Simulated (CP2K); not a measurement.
# PM6 run of CH6AlAsO (SMILES C[O][AlH][AsH2])

What is the vertical ionisation energy of CH6AlAsO at PM6? 

The results are computed with CP2K 2026.2.

2 further runs of the same task are left out: 1 that didn't finish, 1 set aside as unsound or not needed.

## Step 1: The structure to begin with

CH6AlAsO: 10 atoms, total charge 0, spin state singlet. SMILES: `C[O][AlH][AsH2]`. Geometry: a GFN2-xTB relaxation, a rough one for these elements and not checked as a minimum. This is one conformer, not always the lowest.

Bond lengths: C1–O2 1.399 Å, O2–Al3 1.654 Å, Al3–As4 2.409 Å, C1–H5 1.093 Å, C1–H6 1.093 Å, C1–H7 1.092 Å, Al3–H8 1.550 Å, As4–H9 1.518 Å, As4–H10 1.519 Å. Some angles: C1–O2–Al3 177.0°, O2–Al3–As4 121.1°, O2–C1–H5 110.0°, O2–C1–H6 109.9°, O2–C1–H7 110.1°, O2–Al3–H8 111.9°, As4–Al3–H8 127.0°, Al3–As4–H9 83.5°, Al3–As4–H10 83.6°, H5–C1–H6 109.0°.

## Step 2: Energy and gradient at PM6

Contents of calc.inp:

```
&GLOBAL
 PROJECT_NAME calc
 RUN_TYPE ENERGY_FORCE
 PRINT_LEVEL MEDIUM
&END GLOBAL

&FORCE_EVAL
 METHOD Quickstep
 &DFT
  &QS
   METHOD PM6
   EPS_DEFAULT 1.0E-10
   &SE
    &COULOMB
     CUTOFF [angstrom] 50
     RC_RANGE [angstrom] 0
    &END COULOMB
    &EXCHANGE
     CUTOFF [angstrom] 50
     RC_RANGE [angstrom] 0
    &END EXCHANGE
   &END SE
  &END QS
  &POISSON
   PERIODIC NONE
   POISSON_SOLVER ANALYTIC
  &END POISSON
  &SCF
   SCF_GUESS ATOMIC
   EPS_SCF 1.0E-06
   MAX_SCF 50
   &OT
    MINIMIZER DIIS
    PRECONDITIONER FULL_ALL
   &END OT
   &OUTER_SCF
    EPS_SCF 1.0E-06
    MAX_SCF 8
   &END OUTER_SCF
  &END SCF
  &PRINT
   &MOMENTS
    PERIODIC F
    REFERENCE COM
    MAX_MOMENT 1
   &END MOMENTS
   &MO_CUBES
    NLUMO 3
    NHOMO -1
    WRITE_CUBE F
   &END MO_CUBES
   &HIRSHFELD OFF
   &END HIRSHFELD
  &END PRINT
 &END DFT
 &SUBSYS
  &CELL
   ABC 12.5 15.5 13.8
   PERIODIC NONE
  &END CELL
  &COORD
   C     -0.095920     1.869220     0.175870
   O     -0.084780     0.559920    -0.316660
   Al    -0.085600    -0.956040    -0.979110
   As     0.254310    -2.911690     0.385070
   H      0.526100     1.936190     1.072650
   H     -1.117400     2.162980     0.429750
   H      0.292740     2.556990    -0.578520
   H     -0.322310    -0.917340    -2.510650
   H     -0.728350    -2.222640     1.315140
   H      1.361220    -2.077580     1.006440
  &END COORD
  &TOPOLOGY
   &CENTER_COORDINATES
   &END CENTER_COORDINATES
  &END TOPOLOGY
 &END SUBSYS
 &PRINT
  &FORCES ON
  &END FORCES
 &END PRINT
&END FORCE_EVAL
```

Command:

```
OMP_NUM_THREADS=1 cp2k.psmp -i calc.inp > calc.out 2>&1
```

Output:

```text
CP2K| version string:                                       CP2K version 2026.2
[...]
 GLOBAL| Method name                                                        CP2K
[...]
 GLOBAL| Run type                                                   ENERGY_FORCE
[...]
                             - Atoms:                                         10
[...]
                             - Spherical basis functions:                     32
[...]
 Number of electrons:                                                         24
[...]
     1 OT DIIS     0.15E+00    0.0     0.28994921       -20.0625422996 -2.01E+01
[...]
     4 OT DIIS     0.15E+00    0.0     0.00000055       -24.5645662362 -3.45E-10
  *** SCF run converged in     4 steps ***
  Core-core repulsion energy [eV]:                           1245.68195689698928
  Core Hamiltonian energy [eV]:                             -1100.14385720924815
  Two-electron integral energy [eV]:                        -1627.94788162035684
  Electronic energy [eV]:                                   -1914.11779801942657
  Total energy [eV]:                                         -668.43584112243730
  Atomic reference energy [eV]:                               670.93276180752684
  Heat of formation [kcal/mol]:                                57.58036345304799
[...]
 SE_DIPOLE| Moment [Debye]         -0.09798003      -0.74288214      -1.07887077
 SE_DIPOLE| Derivative [a.u.]       0.00000000       0.00000000       0.00000000
 *** WARNING in qs_scf_post_se.F:140 :: Printing of MO cube files not ***
 *** implemented for Semi-Empirical method.                           ***
 ENERGY| Total FORCE_EVAL ( QS ) energy [hartree]            -24.564566236201937
 FORCES| Atomic forces [hartree/bohr]
 FORCES|   Atom     x               y               z               |f|
 FORCES|      1 -9.24639004E-05 -1.25313092E-02 -6.46925403E-03   1.41029610E-02
 FORCES|      2  7.22841072E-04  6.00345254E-02  3.25111364E-02   6.82762091E-02
 FORCES|      3 -8.64423027E-04 -3.58043619E-02 -2.25662822E-02   4.23312728E-02
 FORCES|      4 -4.40800957E-04  1.45128043E-02  2.83809829E-03   1.47942758E-02
 FORCES|      5  2.80131518E-03 -6.18804342E-03  1.50760733E-03   6.95788243E-03
 FORCES|      6 -4.59737660E-03 -4.94310058E-03 -1.19951803E-03   6.85630793E-03
 FORCES|      7  1.96027232E-03 -2.43534783E-03 -5.91645016E-03   6.69163426E-03
 FORCES|      8 -1.86088288E-03  1.43734882E-03 -1.13485901E-02   1.15896227E-02
 FORCES|      9 -7.78978123E-03 -7.63498591E-03  6.74031022E-03   1.28220702E-02
 FORCES|     10  1.01613000E-02 -6.44752964E-03  3.90294230E-03   1.26513088E-02
 FORCES| Sum    -4.09394740E-16 -1.02695630E-15  5.55111512E-17
 FORCES| Total atomic force                                       1.10694389E-15
[...]
```

It took 1 s on 1 thread of Arm Neoverse N1, shared host; peak memory 0.14 GiB.

## Step 3: The doublet cation at the same level

Contents of calc.inp:

```
&global
   project_name calc
   run_type ENERGY_FORCE
   print_level MEDIUM
&end

&force_eval
   method QS
   &dft
      charge 1
      multiplicity 2
      lsd T
      &qs
         method PM6
         eps_default 1.0E-10
         &se
            &coulomb
               cutoff [angstrom] 50
               rc_range [angstrom] 0
            &end
            &exchange
               cutoff [angstrom] 50
               rc_range [angstrom] 0
            &end
         &end
      &end
      # isolated system
      &poisson
         periodic NONE
         poisson_solver ANALYTIC
      &end
      # SCF settings
      &scf
         scf_guess ATOMIC
         eps_scf 1.0E-06
         max_scf 50
         &ot
            minimizer DIIS
            preconditioner FULL_ALL
         &end
         &outer_scf
            eps_scf 1.0E-06
            max_scf 5
         &end
      &end
      # extra output
      &print
         &moments
            periodic F
            reference COM
            max_moment 1
         &end
         &mo_cubes
            nlumo 1
            nhomo -1
            write_cube F
         &end
         &hirshfeld OFF
         &end
      &end
   &end
   &subsys
      # vacuum box
      &cell
         abc 12.5 15.5 13.8
         periodic NONE
      &end
      &coord
         C     -0.095920     1.869220     0.175870
         O     -0.084780     0.559920    -0.316660
         Al    -0.085600    -0.956040    -0.979110
         As     0.254310    -2.911690     0.385070
         H      0.526100     1.936190     1.072650
         H     -1.117400     2.162980     0.429750
         H      0.292740     2.556990    -0.578520
         H     -0.322310    -0.917340    -2.510650
         H     -0.728350    -2.222640     1.315140
         H      1.361220    -2.077580     1.006440
      &end
      &topology
         &center_coordinates
         &end
      &end
   &end
   &print
      &forces ON
      &end
   &end
&end
```

Command:

```
OMP_NUM_THREADS=1 cp2k.psmp calc.inp > calc.out
```

Output:

```text
CP2K| version string:                                       CP2K version 2026.2
[...]
 GLOBAL| Method name                                                        CP2K
[...]
 GLOBAL| Run type                                                   ENERGY_FORCE
[...]
                             - Atoms:                                         10
[...]
                             - Spherical basis functions:                     32
[...]
 Number of electrons:                                                         12
[...]
     1 OT DIIS     0.15E+00    0.0     0.15189606       -19.6171852436 -1.96E+01
[...]
     5 OT DIIS     0.15E+00    0.0     0.00000093       -24.2401891084 -5.25E-09
  *** SCF run converged in     5 steps ***
  Core-core repulsion energy [eV]:                           1245.68195689698928
  Core Hamiltonian energy [eV]:                             -1067.24198568181987
  Two-electron integral energy [eV]:                        -1676.09812360129536
  Electronic energy [eV]:                                   -1905.29104748246755
  Total energy [eV]:                                         -659.60909058547816
  Atomic reference energy [eV]:                               670.93276180752684
  Heat of formation [kcal/mol]:                               261.13008253804031
[...]
 SE_DIPOLE| Moment [Debye]          0.20651789      -3.21744775       0.35753458
 SE_DIPOLE| Derivative [a.u.]       0.00000000       0.00000000       0.00000000
 *** WARNING in qs_scf_post_se.F:140 :: Printing of MO cube files not ***
 *** implemented for Semi-Empirical method.                           ***
 ENERGY| Total FORCE_EVAL ( QS ) energy [hartree]            -24.240189108937450
 FORCES| Atomic forces [hartree/bohr]
 FORCES|   Atom     x               y               z               |f|
 FORCES|      1 -4.61699177E-03 -4.60957352E-03  4.56918780E-03   7.96506486E-03
 FORCES|      2  9.27633792E-04  3.36537731E-02  1.02482854E-02   3.51918215E-02
 FORCES|      3 -3.76069291E-05 -7.17314315E-03 -4.04729667E-03   8.23626173E-03
 FORCES|      4  1.47495001E-03  4.34598115E-03  1.08966948E-02   1.18237467E-02
 FORCES|      5  5.99048224E-03 -5.10169191E-03  3.65088826E-03   8.67422175E-03
 FORCES|      6 -7.22548869E-03 -4.00929540E-03 -3.23402782E-04   8.26962670E-03
 FORCES|      7  5.11525780E-03 -2.13463379E-03 -9.19538859E-03   1.07367451E-02
 FORCES|      8 -3.80458784E-03  2.74202842E-04 -2.46107736E-02   2.49046231E-02
 FORCES|      9 -7.26415200E-03 -8.16618380E-03  5.72671698E-03   1.23389525E-02
 FORCES|     10  9.44050338E-03 -7.07943554E-03  3.08508842E-03   1.21966914E-02
 FORCES| Sum    -1.35308431E-16 -1.29063427E-15  1.38777878E-17
 FORCES| Total atomic force                                       1.29778187E-15
[...]
```

Wall time 1.6 s (1 thread of Arm Neoverse N1, shared host); peak memory 0.14 GiB.

## Step 4: Outcome

At PM6:

| quantity | value |
| --- | --- |
| singlet CH6AlAsO: total energy | -24.56457 Eh |
| singlet CH6AlAsO: dipole moment | 1.31 D |
| singlet CH6AlAsO: heat of formation at this unrelaxed shape | 57.6 kcal/mol |
| singlet CH6AlAsO: largest force on an atom | 3.511 eV/Å |
| doublet cation: total energy | -24.24019 Eh |
| doublet cation: heat of formation at this unrelaxed shape | 261.1 kcal/mol |
| doublet cation: largest force on an atom | 1.810 eV/Å |
| vertical ionisation energy (to the doublet cation) | 8.827 eV |

**Reading.** Removing an electron at fixed nuclei costs 8.83 eV (852 kJ/mol). The largest force (singlet CH6AlAsO) is 3.51 eV/Å: the shape isn't a stationary point for this species at this level.
